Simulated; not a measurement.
# K6Ti: one candidate of a structure search, part 2 of 3

The task: take a trial cell of K6Ti to zero force and stress.

DFT PBE, scalar-relativistic, plane waves, PAW.

## 4. Spin check on a coarse mesh

File input.yaml:

```yaml
crystal:
  lattice:
    - [10.2408963621, 0.0, 0.0]
    - [0.0, 10.2408963621, 0.0]
    - [0.0, 0.0, 10.2408963621]
  atoms:
    - { symbol: K, position: [0.1950858362, 0.5, 0.5] }
    - { symbol: K, position: [0.5, 0.1950858362, 0.5] }
    - { symbol: K, position: [0.8049141638, 0.5, 0.5] }
    - { symbol: K, position: [0.5, 0.8049141638, 0.5] }
    - { symbol: K, position: [0.5, 0.5, 0.1950858362] }
    - { symbol: K, position: [0.5, 0.5, 0.8049141638] }
    - { symbol: Ti, position: [0.0, 0.0, 0.0], spin: 1.0 }
basis:
  ecutwfc: 420
kpoints:
  mp_grid: { grid: [2, 2, 2] }
hamiltonian:
  xc: pbe
scf:
  occupations: { method: gaussian, width: 0.1 }
  lower_state_search: "off"
output:
  forces: true
  stress: true
  eigenvalues: true
  populations: true
magnetization:
  spin_polarized: true
```

The run is started by

```bash
$ dft run input.yaml --threads 1 --pin off --max-ram 2560MiB --backend cpu --events-out ev --progress --plain --runs-dir out
```

Output:

```text
Warning: RAYON_NUM_THREADS=1 ignored (pool sized by the plan → 1); use --threads N
Engine: dft, x86_64-unknown-linux-gnu
Pseudopotentials: kind: paw
Pseudopotential: K, paw, valence charge 9, recommended cutoff 420 eV (normal), K.paw
Pseudopotential: Ti, paw, valence charge 12, recommended cutoff 420 eV (normal), Ti.paw
Functional definition: PBE
  parameter kappa = 0.804
  parameter beta = 0.06672455060314922
  exchange = pbe_x(kappa = kappa, mu = beta*pi^2/3)
  correlation = pbe_c(beta = beta)
Crystal: 7 atoms, lattice volume = 1074.024 Å³
Basis set: ecut = 420 eV, 20863 PW (Γ), exchange–correlation on 144×144×144 points (8 copies of the dense FFT grid, shifted against one another)
Bands: 41, of which v1, the nominal top of the filled ones, is band 33 counted from 1 (32 counted from 0)
Symmetry: 48 space group operations
Space group: Pm-3m (ITA 221), of the structure as read, at distance tolerance 1.0e-4 Å
Magnetic group: BNS 221.92 (UNI 1594), of the structure as read, at distance tolerance 1.0e-4 Å
k-points: 4 of 8
Non-local potential: K, projectors of the file, l = 0: 3, l = 1: 2, l = 2: 2
Non-local potential: Ti, projectors of the file, l = 0: 3, l = 1: 2, l = 2: 3, l = 3: 1
PAW form: soft (Blöchl's): semilocal exchange-correlation on the pseudo side does not see the compensation charge
PAW one-centre angular grid: K, 110 points (default); XC on 64 Gauss nodes
PAW one-centre angular grid: Ti, 590 points (default); XC on 64 Gauss nodes
Starting moments: Σ|m| = 1 μB on 1 of 7 sites
Initial wavefunctions: pseudopotential atomic-orbital guess
Functional: x = pbe(κ = 0.804, μ = 0.2195149727645171), c = pbe(β = 0.06672455060314922)
SCF iter   1: F=—  HF=-11721.503235 eV  |F-HF|=—  |Δ(HF+E_count)|=         —  Δρ=2.46e-2 (↑2.46e-2 ↓8.97e-3)  dr2=4.49e1  dr2_m=6.55e-1  M=-0.002 μB ∫|m|=0.102 μB  β_m=0.30  ethr=3.10e-3  ⟨swp⟩=12.1  Hψ=1805  notcnv=0
preconditioner: auto → Resta (q_TF=auto, 1.714 Å⁻¹)  ε∞=5.8  [insulator: Δε(μ)=0.102 eV  Ē_g=1.632 eV  σ=0.100 eV  W_gap=0.52  n_scr=80 (ndim 8)  ℏωp=3.6 eV  f_vac=0.349  D(μ)=10.80/eV (n_scr^D=32)  ε∞_Penn≈5.8]
spin=Collinear: Resta preconditioning applied to the charge; magnetization (m = ρ↑ − ρ↓) channel mixes plain (no charge-response kernel on spin).
SCF iter   2: F=—  HF=-11732.238159 eV  |F-HF|=—  |Δ(HF+E_count)|=    1.07e1  Δρ=6.89e-2 (↑5.89e-2 ↓6.89e-2)  dr2=4.08e2  dr2_m=2.52e-1  M=0.000 μB ∫|m|=0.136 μB  β_m=0.30  ethr=3.10e-3  ⟨swp⟩=3.2  Hψ=855  notcnv=0  defer=14
SCF iter   3: F=—  HF=-11719.502788 eV  |F-HF|=—  |Δ(HF+E_count)|=    1.27e1  Δρ=1.98e-2 (↑1.98e-2 ↓1.26e-2)  dr2=3.78e1  dr2_m=1.34e-1  M=0.005 μB ∫|m|=0.038 μB  β_m=0.30  ethr=3.10e-3  ⟨swp⟩=5.1  Hψ=888  notcnv=0  defer=13
SCF iter   4: F=—  HF=-11720.350677 eV  |F-HF|=—  |Δ(HF+E_count)|=   8.48e-1  Δρ=4.93e-2 (↑4.93e-2 ↓2.82e-3)  dr2=9.53e1  dr2_m=5.67e0  M=3.927 μB ∫|m|=3.928 μB  β_m=1.00  ethr=3.10e-3  ⟨swp⟩=3.8  Hψ=558  notcnv=0  defer=5
SCF iter   5: F=—  HF=-11720.490363 eV  |F-HF|=—  |Δ(HF+E_count)|=   1.40e-1  Δρ=3.14e-2 (↑3.14e-2 ↓5.92e-3)  dr2=4.99e1  dr2_m=1.66e0  M=5.094 μB ∫|m|=5.108 μB  β_m=1.00  ethr=3.10e-3  ⟨swp⟩=2.5  Hψ=447  notcnv=0  defer=1
SCF iter   6: F=—  HF=-11718.455465 eV  |F-HF|=—  |Δ(HF+E_count)|=    2.03e0  Δρ=1.20e-2 (↑1.75e-3 ↓1.20e-2)  dr2=4.53e0  dr2_m=3.55e-1  M=3.927 μB ∫|m|=3.949 μB  β_m=0.30  ethr=3.10e-3  ⟨swp⟩=3.0  Hψ=570  notcnv=0  defer=17
SCF iter   7: F=—  HF=-11721.265443 eV  |F-HF|=—  |Δ(HF+E_count)|=    2.81e0  Δρ=4.39e-2 (↑4.39e-2 ↓9.05e-3)  dr2=5.39e1  dr2_m=6.75e0  M=0.617 μB ∫|m|=0.746 μB  β_m=0.30  ethr=3.10e-3  ⟨swp⟩=3.5  Hψ=428  notcnv=0  defer=19
SCF iter   8: F=—  HF=-11721.984670 eV  |F-HF|=—  |Δ(HF+E_count)|=   7.19e-1  Δρ=3.65e-2 (↑3.65e-2 ↓2.17e-3)  dr2=4.76e1  dr2_m=3.40e0  M=0.211 μB ∫|m|=0.438 μB  β_m=0.30  ethr=3.10e-3  ⟨swp⟩=2.9  Hψ=417  notcnv=0  defer=14
SCF iter   9: F=—  HF=-11719.081600 eV  |F-HF|=—  |Δ(HF+E_count)|=    2.90e0  Δρ=2.10e-2 (↑2.10e-2 ↓3.44e-3)  dr2=1.94e1  dr2_m=7.79e-1  M=0.730 μB ∫|m|=0.800 μB  β_m=0.30  ethr=3.10e-3  ⟨swp⟩=3.2  Hψ=569  notcnv=0  defer=13
SCF iter  10: F=—  HF=-11718.967499 eV  |F-HF|=—  |Δ(HF+E_count)|=   1.14e-1  Δρ=1.17e-2 (↑1.17e-2 ↓5.31e-3)  dr2=2.29e0  dr2_m=7.10e-1  M=3.000 μB ∫|m|=3.005 μB  β_m=1.00  ethr=3.10e-3  ⟨swp⟩=2.1  Hψ=469  notcnv=1  defer=3
[... 5 lines left out ...]
SCF iter  16: F=—  HF=-11719.261489 eV  |F-HF|=—  |Δ(HF+E_count)|=   1.84e-1  Δρ=8.31e-3 (↑8.31e-3 ↓3.81e-3)  dr2=2.85e0  dr2_m=5.39e-2  M=3.082 μB ∫|m|=3.149 μB  β_m=0.30  ethr=2.68e-5  ⟨swp⟩=3.2  Hψ=756  notcnv=0  defer=5
Mixer restart at iter 16: flushing history
spin-set hold released at iteration 16 (site moments' squared step at or under half its running peak, from the soft ceiling on): the magnetisation degrees of freedom join the quasi-Newton model from the next iteration; the mixer history was flushed
SCF iter  17: F=—  HF=-11720.340363 eV  |F-HF|=—  |Δ(HF+E_count)|=    1.08e0  Δρ=3.65e-2 (↑3.65e-2 ↓3.08e-3)  dr2=4.20e1  dr2_m=3.68e0  M=0.057 μB ∫|m|=0.271 μB  β_m=0.12  ethr=2.68e-5  ⟨swp⟩=4.2  Hψ=1155  notcnv=0  defer=8  recentre
SCF iter  18: F=—  HF=-11719.246097 eV  |F-HF|=—  |Δ(HF+E_count)|=    1.09e0  Δρ=7.42e-3 (↑7.42e-3 ↓3.25e-3)  dr2=2.29e0  dr2_m=4.60e-2  M=3.019 μB ∫|m|=3.094 μB  β_m=0.04  ethr=2.68e-5  ⟨swp⟩=4.4  Hψ=881  notcnv=0  defer=7
SCF iter  19: F=—  HF=-11719.180355 eV  |F-HF|=—  |Δ(HF+E_count)|=   6.57e-2  Δρ=4.09e-3 (↑4.09e-3 ↓2.78e-3)  dr2=6.81e-1  dr2_m=1.20e-2  M=2.826 μB ∫|m|=2.886 μB  β_m=0.07  ethr=2.68e-5  ⟨swp⟩=3.1  Hψ=700  notcnv=0  defer=4
SCF iter  20: F=—  HF=-11719.978116 eV  |F-HF|=—  |Δ(HF+E_count)|=   7.98e-1  Δρ=3.52e-2 (↑3.52e-2 ↓2.57e-3)  dr2=4.09e1  dr2_m=3.33e0  M=0.083 μB ∫|m|=0.285 μB  β_m=0.04  ethr=2.68e-5  ⟨swp⟩=3.8  Hψ=815  notcnv=1  defer=7  recentre
SCF iter  21: F=—  HF=-11719.310475 eV  |F-HF|=—  |Δ(HF+E_count)|=   6.68e-1  Δρ=1.26e-2 (↑1.26e-2 ↓1.70e-3)  dr2=5.07e0  dr2_m=4.81e-1  M=1.706 μB ∫|m|=1.805 μB  β_m=0.05  ethr=2.68e-5  ⟨swp⟩=3.2  Hψ=720  notcnv=0  defer=5
SCF iter  22: F=—  HF=-11719.392268 eV  |F-HF|=—  |Δ(HF+E_count)|=   8.18e-2  Δρ=1.76e-2 (↑1.76e-2 ↓1.03e-3)  dr2=1.12e1  dr2_m=7.95e-1  M=1.271 μB ∫|m|=1.396 μB  β_m=0.03  ethr=2.68e-5  ⟨swp⟩=2.0  Hψ=484  notcnv=0  defer=5
SCF iter  23: F=—  HF=-11719.289353 eV  |F-HF|=—  |Δ(HF+E_count)|=   1.03e-1  Δρ=2.52e-3 (↑2.52e-3 ↓2.34e-4)  dr2=2.18e-1  dr2_m=1.72e-2  M=2.371 μB ∫|m|=2.451 μB  β_m=0.04  ethr=2.68e-5  ⟨swp⟩=2.0  Hψ=618  notcnv=0  defer=5
SCF iter  24: F=—  HF=-11719.286787 eV  |F-HF|=—  |Δ(HF+E_count)|=   2.57e-3  Δρ=3.81e-4 (↑3.81e-4 ↓1.79e-4)  dr2=2.70e-3  dr2_m=5.52e-4  M=2.529 μB ∫|m|=2.601 μB  β_m=0.52  ethr=2.68e-5  ⟨swp⟩=1.4  Hψ=370  notcnv=0  defer=4
Error: SIGTERM received: cancelled by the caller after 24 completed SCF iterations
```

Wall time 96 s (1 thread of Intel Xeon at 2.50GHz (Skylake/Cascade Lake), shared host).

It was stopped at the time limit.

[end of part 2 of 3]
